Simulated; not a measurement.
# Zn3SbN: response at fixed volumes

Aim: for Zn3SbN, find the volume at zero pressure and see how it responds at chosen volumes.

Computed with an electronic-structure code (DFT PBEsol, scalar-relativistic, plane waves, PAW, unless a step's input says otherwise).

1 further run of the same task is left out (it didn't finish).

**1. The structure to begin with**

Symmetry: Pm-3m, No. 221, cubic system. Conventional cell: a = 4.480 Å, b = 4.480 Å, c = 4.480 Å, α = 90.00°, β = 90.00°, γ = 90.00°. Sb (site symmetry m-3m) has 12 Zn at 3.17 Å in its first shell of neighbours. N (site symmetry m-3m) is surrounded by 6 Zn at 2.24 Å. Around Zn (site symmetry 4/mmm) lie 2 N at 2.24 Å.

Coordinates:

```xyz
5
Lattice="4.4800 0.0000 0.0000 0.0000 4.4800 0.0000 0.0000 0.0000 4.4800" Properties=species:S:1:pos:R:3 pbc="T T T"
Sb    0.0000    0.0000    0.0000
N     2.2400    2.2400    2.2400
Zn    2.2400    2.2400    0.0000
Zn    2.2400    0.0000    2.2400
Zn    0.0000    2.2400    2.2400
```

The cell was made up by rule, so the compound may not exist in this form.

The cell is the ideal cubic antiperovskite prototype; whether it is the stable structure of this composition wasn't checked.

**2. Coarse point 1 of the search for the rest volume**

Contents of input.yaml:

```yaml
crystal:
  lattice:
    - [4.48, 0.0, 0.0]
    - [0.0, 4.48, 0.0]
    - [0.0, 0.0, 4.48]
  atoms:
    - { symbol: Sb, position: [0.0, 0.0, 0.0] }
    - { symbol: "N", position: [0.5, 0.5, 0.5] }
    - { symbol: Zn, position: [0.5, 0.5, 0.0] }
    - { symbol: Zn, position: [0.5, 0.0, 0.5] }
    - { symbol: Zn, position: [0.0, 0.5, 0.5] }
basis:
  ecutwfc: 420
kpoints:
  mp_grid: { grid: [4, 4, 4] }
hamiltonian:
  xc: pbesol
scf:
  occupations: { method: gaussian, width: 0.05 }
output:
  forces: true
  stress: true
  eigenvalues: true
```

Started as:

```sh
$ dft run input.yaml --threads 1 --pin off --max-ram 2560MiB --backend cpu --events-out ev --progress --plain --runs-dir out
```

Log, cut to the lines that bear on the results:

```text
[...]
SCF converged after 7 iterations
Free energy (F): -16627.228254 eV
[...]
E sigma→0 (E₀):  -16627.225052 eV
Entropy (-TS):   -0.006403 eV (-1.281 meV/atom)
Fermi energy:    8.820880 eV
[...]
--- Forces (eV/Å), atoms counted from 1 ---
  atom   1  Sb    -0.00000000     0.00000000     0.00000000
  atom   2  N      0.00000000     0.00000000    -0.00000000
  atom   3  Zn    -0.00000000    -0.00000000     0.00000000
  atom   4  Zn    -0.00000000    -0.00000000     0.00000000
  atom   5  Zn     0.00000000     0.00000000     0.00000000
[...]
--- Stress (GPa, compression-positive) ---
      -11.955650       0.000000      -0.000000
        0.000000     -11.955650       0.000000
        0.000000       0.000000     -11.955650
  P = ⅓ Tr σ = -11.9556 GPa (-119.556 kbar)
--- Band table (eV; the first three rows and the last of 10) ---
[...]
```

It took 4.1 s on 1 thread of Arm Neoverse N1, shared host; peak memory 0.34 GiB.

**3. Coarse point 2 of the search for the rest volume**

Edit input.yaml of step 2 so:

```diff
@@ -2,5 +2,5 @@
   lattice:
-    - [4.48, 0.0, 0.0]
-    - [0.0, 4.48, 0.0]
-    - [0.0, 0.0, 4.48]
+    - [4.3259844374, 0.0, 0.0]
+    - [0.0, 4.3259844374, 0.0]
+    - [0.0, 0.0, 4.3259844374]
   atoms:
```

Started as:

```sh
$ dft run input.yaml --threads 1 --pin off --max-ram 2560MiB --backend cpu --events-out ev --progress --plain --runs-dir out
```

Log, cut to the lines that bear on the results:

```text
[...]
SCF converged after 7 iterations
Free energy (F): -16627.757922 eV
[...]
E sigma→0 (E₀):  -16627.756265 eV
Entropy (-TS):   -0.003313 eV (-0.663 meV/atom)
Fermi energy:    10.316007 eV
[...]
--- Forces (eV/Å), atoms counted from 1 ---
  atom   1  Sb    -0.00000000    -0.00000000     0.00000000
  atom   2  N      0.00000000     0.00000000     0.00000000
  atom   3  Zn    -0.00000000     0.00000000     0.00000000
  atom   4  Zn     0.00000000    -0.00000000     0.00000000
  atom   5  Zn     0.00000000    -0.00000000     0.00000000
[...]
--- Stress (GPa, compression-positive) ---
       -6.380046      -0.000000       0.000000
        0.000000      -6.380046       0.000000
        0.000000       0.000000      -6.380046
  P = ⅓ Tr σ = -6.3800 GPa (-63.800 kbar)
--- Band table (eV; the first three rows and the last of 10) ---
[...]
```

Wall time 3.8 s (1 thread of Arm Neoverse N1, shared host); peak memory 0.34 GiB.

**4. Coarse point 3 of the search for the rest volume**

Edit input.yaml of step 3 so:

```diff
@@ -2,5 +2,5 @@
   lattice:
-    - [4.3259844374, 0.0, 0.0]
-    - [0.0, 4.3259844374, 0.0]
-    - [0.0, 0.0, 4.3259844374]
+    - [4.2127164562, 0.0, 0.0]
+    - [0.0, 4.2127164562, 0.0]
+    - [0.0, 0.0, 4.2127164562]
   atoms:
```

Started as:

```sh
$ dft run input.yaml --threads 1 --pin off --max-ram 2560MiB --backend cpu --events-out ev --progress --plain --runs-dir out
```

Log, cut to the lines that bear on the results:

```text
[...]
SCF converged after 7 iterations
Free energy (F): -16627.873110 eV
[...]
E sigma→0 (E₀):  -16627.871434 eV
Entropy (-TS):   -0.003352 eV (-0.670 meV/atom)
Fermi energy:    11.533396 eV
[...]
--- Forces (eV/Å), atoms counted from 1 ---
  atom   1  Sb    -0.00000000     0.00000000     0.00000000
  atom   2  N      0.00000000     0.00000000     0.00000000
  atom   3  Zn     0.00000000     0.00000000     0.00000000
  atom   4  Zn     0.00000000    -0.00000000     0.00000000
  atom   5  Zn     0.00000000     0.00000000     0.00000000
[...]
--- Stress (GPa, compression-positive) ---
        0.971188       0.000000       0.000000
       -0.000000       0.971188      -0.000000
        0.000000       0.000000       0.971188
  P = ⅓ Tr σ = 0.9712 GPa (9.712 kbar)
--- Band table (eV; the first three rows and the last of 10) ---
[...]
```

Run time: 3.7 s. Hardware: 1 thread of Arm Neoverse N1, shared host; peak memory 0.33 GiB.

**5. Seeking zero pressure, try 4**

Edit input.yaml of step 4 so:

```diff
@@ -2,5 +2,5 @@
   lattice:
-    - [4.2127164562, 0.0, 0.0]
-    - [0.0, 4.2127164562, 0.0]
-    - [0.0, 0.0, 4.2127164562]
+    - [4.2254003692, 0.0, 0.0]
+    - [0.0, 4.2254003692, 0.0]
+    - [0.0, 0.0, 4.2254003692]
   atoms:
```

Started as:

```sh
$ dft run input.yaml --threads 1 --pin off --max-ram 2560MiB --backend cpu --events-out ev --progress --plain --runs-dir out
```

Log, cut to the lines that bear on the results:

```text
[...]
SCF converged after 8 iterations
Free energy (F): -16627.875457 eV
[...]
E sigma→0 (E₀):  -16627.873791 eV
Entropy (-TS):   -0.003332 eV (-0.666 meV/atom)
Fermi energy:    11.390095 eV
[...]
--- Forces (eV/Å), atoms counted from 1 ---
  atom   1  Sb    -0.00000000     0.00000000    -0.00000000
  atom   2  N      0.00000000     0.00000000     0.00000000
  atom   3  Zn     0.00000000    -0.00000000     0.00000000
  atom   4  Zn    -0.00000000    -0.00000000    -0.00000000
  atom   5  Zn     0.00000000    -0.00000000     0.00000000
[...]
--- Stress (GPa, compression-positive) ---
       -0.010491       0.000000       0.000000
       -0.000000      -0.010491      -0.000000
        0.000000      -0.000000      -0.010491
  P = ⅓ Tr σ = -0.0105 GPa (-0.105 kbar)
--- Band table (eV; the first three rows and the last of 10) ---
[...]
```

Wall time 3.9 s (1 thread of Arm Neoverse N1, shared host); peak memory 0.33 GiB.

Symmetry fixes shape and atoms, so only the volume is sought, on a coarse mesh:

```
try  volume (Å³/atom)  pressure (GPa)
  1            17.983          -11.96
  2            16.191           -6.38
  3            14.953            0.97
  4            15.088           -0.01
```

**6. Single point at 0.876 V0**

Contents of input.yaml:

```yaml
crystal:
  lattice:
    - [4.043, 0.0, 0.0]
    - [0.0, 4.043, 0.0]
    - [0.0, 0.0, 4.043]
  atoms:
    - { symbol: Sb, position: [0.0, 0.0, 0.0] }
    - { symbol: "N", position: [0.5, 0.5, 0.5] }
    - { symbol: Zn, position: [0.5, 0.5, 0.0] }
    - { symbol: Zn, position: [0.5, 0.0, 0.5] }
    - { symbol: Zn, position: [0.0, 0.5, 0.5] }
basis:
  ecutwfc: 420
kpoints:
  mp_grid: { grid: [10, 10, 10] }
hamiltonian:
  xc: pbesol
scf:
  occupations: { method: fermi_dirac, width: 0.15 }
output:
  forces: true
  stress: true
  eigenvalues: true
```

Started as:

```sh
$ dft run input.yaml --threads 1 --pin off --max-ram 2560MiB --backend cpu --events-out ev --progress --plain --runs-dir out
```

Log, cut to the lines that bear on the results:

```text
Warning: RAYON_NUM_THREADS=1 ignored (pool sized by the plan → 1); use --threads N
band count auto-derived: 35 (N_el = 56.0; filled up to band 28; 34 by the electrons, moments and atoms)
[...]
Pseudopotentials: kind: paw
Pseudopotential: Sb, paw, valence charge 15, recommended cutoff 420 eV (normal), Sb.paw
Pseudopotential: N, paw, valence charge 5, recommended cutoff 420 eV (normal), N.paw
[...]
  atom   2  N      0.00000000    -0.00000000     0.00000000
  atom   3  Zn     0.00000000    -0.00000000     0.00000000
  atom   4  Zn     0.00000000    -0.00000000    -0.00000000
  atom   5  Zn     0.00000000     0.00000000    -0.00000000
[...]
--- Stress (GPa, compression-positive) ---
       19.256143       0.000000       0.000000
        0.000000      19.256143       0.000000
        0.000000       0.000000      19.256143
  P = ⅓ Tr σ = 19.2561 GPa (192.561 kbar)
--- Band table (eV; the first three rows and the last of 56) ---
[...]
```

It took 14 s on 1 thread of Arm Neoverse N1, shared host; peak memory 0.4 GiB.

**7. Phonons at Γ at 0.876 V0**

Edit input.yaml of step 6 so:

```diff
@@ -20,4 +20,5 @@
 output:
-  forces: true
-  stress: true
   eigenvalues: true
+phonons:
+  method: dfpt
+  eigenvectors: true
```

Started as:

```sh
$ dft run input.yaml --threads 1 --pin off --max-ram 2560MiB --backend cpu --events-out ev --progress --plain --runs-dir out
```

Log:

```text
Warning: RAYON_NUM_THREADS=1 ignored (pool sized by the plan → 1); use --threads N
band count auto-derived: 35 (N_el = 56.0; filled up to band 28; 34 by the electrons, moments and atoms)
zone centre: on kpoints.mp_grid the ground state, and the responses unless they are solved on pairs of k-points, stand on 216 of the mesh's 1000 k-points, reduced under 8 symmetry operations, with k and −k counted as one. Each operation leaves every solved displacement unchanged or reverses it
Engine: dft, aarch64-unknown-linux-gnu
[... 3 set-up lines as earlier in the session ...]
Pseudopotential: Zn, paw, valence charge 12, recommended cutoff 420 eV (normal), Zn.paw
Functional definition: PBEsol
  exchange = pbesol_x
  correlation = pbesol_c
Crystal: 5 atoms, lattice volume = 66.086 Å³
Basis set: ecut = 420 eV, 1309 PW (Γ), exchange–correlation on 60×60×60 points (8 copies of the dense FFT grid, shifted against one another)
Bands: 35, of which v1, the nominal top of the filled ones, is band 28 counted from 1 (27 counted from 0)
Symmetry: 48 space group operations
k-points: 216 of 1000 (irreducible under 8 space group operations)
Non-local potential: Sb, projectors of the file, l = 0: 2, l = 1: 2, l = 2: 2, l = 3: 2
Non-local potential: N, projectors of the file, l = 0: 2, l = 1: 2, l = 2: 1
Non-local potential: Zn, projectors of the file, l = 0: 2, l = 1: 2, l = 2: 3, l = 3: 1
PAW form: soft (Blöchl's): semilocal exchange-correlation on the pseudo side does not see the compensation charge
PAW frozen core: Sb, regenerated for the run's functional, and the local potential with it (the file was generated under x = pbe(κ = 0.804, μ = 0.2195149727645171), c = pbe(β = 0.06672455060314922))
PAW frozen core: N, regenerated for the run's functional, and the local potential with it (the file was generated under x = pbe(κ = 0.804, μ = 0.2195149727645171), c = pbe(β = 0.06672455060314922))
PAW frozen core: Zn, regenerated for the run's functional, and the local potential with it (the file was generated under x = pbe(κ = 0.804, μ = 0.2195149727645171), c = pbe(β = 0.06672455060314922))
PAW one-centre angular grid: Sb, 590 points (default); XC on 64 Gauss nodes
PAW one-centre angular grid: N, 110 points (default); XC on 64 Gauss nodes
PAW one-centre angular grid: Zn, 590 points (default); XC on 64 Gauss nodes
Initial density: superposition of atomic densities (neutral atoms: chi_scale 0, normalization atom), corrected by the library's trained network
Initial wavefunctions: pseudopotential atomic-orbital guess
Functional: x = pbesol(κ = 0.804, μ = 0.12345679012345678), c = pbesol(β = 0.046)
SCF iter   1: F=—  HF=-16627.512785 eV  |F-HF|=—  |Δ(HF+E_count)|=         —  Δρ=6.18e-3  dr2=2.89e-2  ethr=1.77e-3  ⟨swp⟩=6.9  Hψ=34887  notcnv=0
preconditioner: auto → Kerker (q_TF=auto, 2.654 Å⁻¹)  [metal: Δε(μ)=0.070 eV  Ē_g=15.529 eV  σ=0.150 eV  W_gap=0.12  n_scr=18 (ndim 8)  ℏωp=34.2 eV  f_vac=0.000  D(μ)=0.81/eV (n_scr^D=0)]
SCF iter   2: F=—  HF=-16627.505502 eV  |F-HF|=—  |Δ(HF+E_count)|=   7.28e-3  Δρ=1.99e-3  dr2=1.79e-3  ethr=5.16e-5  ⟨swp⟩=2.2  Hψ=13474  notcnv=0
SCF iter   3: F=—  HF=-16627.504955 eV  |F-HF|=—  |Δ(HF+E_count)|=   5.47e-4  Δρ=1.01e-3  dr2=8.96e-4  ethr=3.20e-6  ⟨swp⟩=2.1  Hψ=12194  notcnv=0
SCF iter   4: F=—  HF=-16627.504740 eV  |F-HF|=—  |Δ(HF+E_count)|=   2.15e-4  Δρ=4.95e-4  dr2=2.06e-4  ethr=1.60e-6  ⟨swp⟩=2.7  Hψ=13683  notcnv=0
SCF iter   5: F=—  HF=-16627.504677 eV  |F-HF|=—  |Δ(HF+E_count)|=   6.25e-5  Δρ=1.50e-4  dr2=1.94e-5  ethr=3.67e-7  ⟨swp⟩=2.3  Hψ=11911  notcnv=0
SCF iter   6: F=—  HF=-16627.504675 eV  |F-HF|=—  |Δ(HF+E_count)|=   1.76e-6  Δρ=5.89e-5  dr2=1.61e-6  ethr=3.46e-8  ⟨swp⟩=2.0  Hψ=11487  notcnv=0
SCF iter   7: F=—  HF=-16627.504675 eV  |F-HF|=—  |Δ(HF+E_count)|=   7.11e-8  Δρ=1.02e-5  dr2=6.62e-8  ethr=2.87e-9  ⟨swp⟩=2.0  Hψ=13671  notcnv=0
SCF iter   8: F=—  HF=-16627.504675 eV  |F-HF|=—  |Δ(HF+E_count)|=   1.63e-8  Δρ=5.09e-6  dr2=1.83e-8  ethr=1.18e-10  ⟨swp⟩=2.0  Hψ=12532  notcnv=0
SCF iter   9: F=—  HF=-16627.504675 eV  |F-HF|=—  |Δ(HF+E_count)|=   5.38e-9  Δρ=7.90e-7  dr2=2.46e-10  ethr=3.27e-11  ⟨swp⟩=2.3  Hψ=11595  notcnv=0
SCF iter  10: F=—  HF=-16627.504675 eV  |F-HF|=—  |Δ(HF+E_count)|=  8.00e-11  Δρ=2.58e-7  dr2=3.74e-11  ethr=1.00e-12  ⟨swp⟩=1.1  Hψ=7584  notcnv=0
SCF iter  11: F=-16627.504675 eV  HF=-16627.504675 eV  |F-HF|=3.64e-12  |Δ(HF+E_count)|=  3.64e-12  Δρ=5.73e-8  dr2=2.17e-12  ethr=1.00e-12  ⟨swp⟩=5.8  Hψ=32706  notcnv=0
SCF 1 converged in 11 iterations: F = -16627.504675 eV  dr2 = 2.17e-12
DFPT response loops at Γ: preconditioner auto → Kerker (q_TF=auto, 2.654 Å⁻¹) (partly filled bands, converged f_vac=0.000); β = 1.00, the filter's whole step (`scf.mixing.beta` (0.50) is not read by the response loops under this deck's `scf.mixing.preconditioner`; to damp them name `kerker` or `kerker_dos`, under which they read `scf.mixing.beta`, and type it under 1.00, their step now; both keys bind the ground state too); Broyden in place of MSR1
SCF converged after 11 iterations
Free energy (F): -16627.504675 eV
Harris-Foulkes:  -16627.504675 eV  (|F-HF|=3.64e-12)
Internal energy: -16627.439215 eV  (E = F + TS)
E sigma→0 (E₀):  -16627.471945 eV
Entropy (-TS):   -0.065461 eV (-13.092 meV/atom)
Fermi energy:    14.014726 eV
--- Per-component energies (eV) ---
  E_band       = 165.134976
  E_kinetic    = 742.318010
  E_local      = -5782.065311  (includes V_loc(G=0)·N_el)
  E_nonlocal   = 2261.151221
  E_hartree    = 2493.353407
  E_xc         = -609.396095
  E_vxc        = -337.364319  (∫ρ·V_xc dr)
  E_paw        = -9997.268131  (= ΣΔE_a)
  E_vpaw       = -1705.610295  (= ΣTr[D̂ρ^β])
  E_aug_tail   = -0.001102  (compensation charges beyond the density's cutoff)
  E_ewald      = -5738.283234
  E_core_change = 2.752021  (= ΣΔE_core)
  E_smearing   = -0.065461  (= −TS)
  E_closure    = 0.000000  (closes the sum)
  Σ components = -16627.504675   (vs F -16627.504675, Δ=0.00e0)
--- Band table (eV; the first three rows and the last of 216) ---
  k-point 0: bands = ["-14.5564", "-14.5564", "-14.5561", "-14.5561", "-14.5561", "-2.9154", "2.2340", "5.7789", "5.7789", "5.7789", "5.8479", "5.8479", "6.3750", "6.3750", "6.3750", "6.5795", "6.5795", "6.7104", "6.8868", "6.8868", "6.8868", "7.9889", "7.9889", "7.9889", "8.3360", "13.2050", "13.2050", "13.2050", "13.7103", "13.7103", "15.6467", "20.3233", "20.3233", "20.3233", "23.1318"]
  k-point 1: bands = ["-14.5563", "-14.5563", "-14.5563", "-14.5560", "-14.5552", "-2.8735", "2.2666", "5.7814", "5.7814", "5.7864", "5.8353", "5.8707", "6.3512", "6.3512", "6.3674", "6.4521", "6.5798", "6.6976", "6.7921", "6.7921", "6.8868", "7.4365", "8.1551", "8.1551", "8.8019", "12.4864", "13.2069", "13.2069", "13.7729", "14.3100", "16.2851", "19.7206", "19.9255", "19.9255", "23.1022"]
  k-point 2: bands = ["-14.5569", "-14.5569", "-14.5560", "-14.5559", "-14.5520", "-2.7591", "2.3472", "5.7607", "5.7905", "5.7905", "5.8071", "5.9347", "6.0766", "6.2746", "6.2746", "6.3464", "6.5800", "6.6308", "6.6308", "6.6605", "6.8869", "6.9255", "8.5263", "8.5263", "9.1980", "11.5689", "13.1921", "13.1921", "13.9633", "15.3201", "17.6354", "18.5794", "19.2244", "19.2244", "22.7801"]
  k-point 215: bands = ["-14.5633", "-14.5633", "-14.5633", "-14.5371", "-14.5371", "-1.5805", "3.7565", "4.4559", "4.4559", "4.4559", "6.1437", "6.1437", "6.1437", "6.3114", "6.3114", "6.3114", "6.4550", "6.4550", "6.7815", "6.7815", "6.7815", "7.9074", "8.6970", "8.6970", "8.6970", "9.2401", "9.2401", "9.2401", "17.6107", "17.6107", "17.6107", "19.9017", "24.2174", "24.2174", "24.2174"]
--- Phonons (Γ-DFPT): 4 representative perturbations + reference, on 216 of 1000 k-points (Σ response iterations 12) ---
  k mesh reduced under 8 symmetry operations, with k and −k counted as one. Each operation leaves every solved displacement unchanged or reverses it
  ASR residual: 2.094e-4 → 0.000e0 eV/Å²; symmetrization residual: 7.678e-6 eV/Å²
  ASR residual per site (eV/Å²): 9.94e-6 2.09e-4 3.01e-5 3.01e-5 3.01e-5
  Γ frequencies (cm⁻¹): -57.78 -57.78 -57.78 0.00 0.00 0.00 14.62 14.62 14.62 138.77 138.77 138.77 482.56 482.56 482.56
  non-analytic LO–TO correction: not included (Born effective charges unavailable; polar crystals: no LO–TO splitting at Γ)
```

It took 8.9 min on 1 thread of Arm Neoverse N1, shared host; peak memory 1.8 GiB.

The optical modes at Γ, the three translations left out (i: imaginary):

```
cm⁻¹   meV  modes
 58i  7.2i      3
  15   1.8      3
 139  17.2      3
 483  59.8      3
```

Displacements in the most unstable mode (58i cm⁻¹), eigenvector over the root of the mass, scaled so that the longest move is 1. It is one member of a degenerate level, so its direction within the level is arbitrary.

```
atom     x      y      z
 Sb1  0.00   0.00   0.00
  N2  0.01   0.05  -1.00
 Zn3  0.00  -0.02  -0.62
 Zn4  0.00   0.03   0.42
 Zn5  0.01  -0.02   0.42
```

Displacements in the highest mode (483 cm⁻¹), eigenvector over the root of the mass, scaled so that the longest move is 1. It is one member of a degenerate level, so its direction within the level is arbitrary.

```
atom     x      y      z
 Sb1  0.00   0.00  -0.03
  N2  0.00   0.09   1.00
 Zn3  0.00   0.00  -0.27
 Zn4  0.00  -0.02   0.06
 Zn5  0.00   0.00   0.06
```

[end of part 1 of 4]
